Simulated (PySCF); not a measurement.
# TiS₂⁻: relaxation and vibrations of the doublet

Method: B3LYP, basis Ti def2-SVPD, S def2-SVPD, no relativity, density fitting; program: PySCF 2.14.0.

### Step 1. The system as given

3 atoms, charge -1, spin multiplicity 2.

Bond lengths: Ti1–S2 2.462 Å, S2–S3 2.047 Å. Angles: Ti1–S2–S3 119.9°.

```xyz
3
charge -1 multiplicity 2
Ti    0.0000    0.0000    0.0000
S     0.0000    0.0000    2.4617
S     1.7748    0.0000    3.4817
```

### Step 2. First SCF at the start

One driver script runs all steps and calls PySCF; scf.py shows how it sets up the SCF of each step. The optimiser is the driver's own. After this first run the driver tries any further starts and a stability analysis.

The input, scf.py:

```python
from pyscf import gto, scf, dft
mol = gto.M(atom='''
Ti     0.000000     0.000000     0.000000
S      0.000000     0.000000     2.461700
S      1.774800     0.000000     3.481700''',
    basis={'Ti': 'def2-SVPD', 'S': 'def2-SVPD'},
    charge=-1, spin=1)
mf = dft.UKS(mol, xc='B3LYP')
mf.grids.atom_grid = (50, 194)
aux = {'Ti': 'def2-universal-JKFIT', 'S': 'def2-universal-JKFIT'}
mf = mf.density_fit(auxbasis=aux)
mf.conv_tol = 1e-08
mf.diis_space = 10
mf.max_cycle = 60
mf.init_guess = 'minao'
mf.verbose = 4
mf.kernel()
```

Launch:

```sh
$ OMP_NUM_THREADS=2 python axn.py task.json out
```

**Question.** How long does this step take on 2 threads of Arm Neoverse V1, shared host?

About 41 s, with a peak of 0.38 GiB.
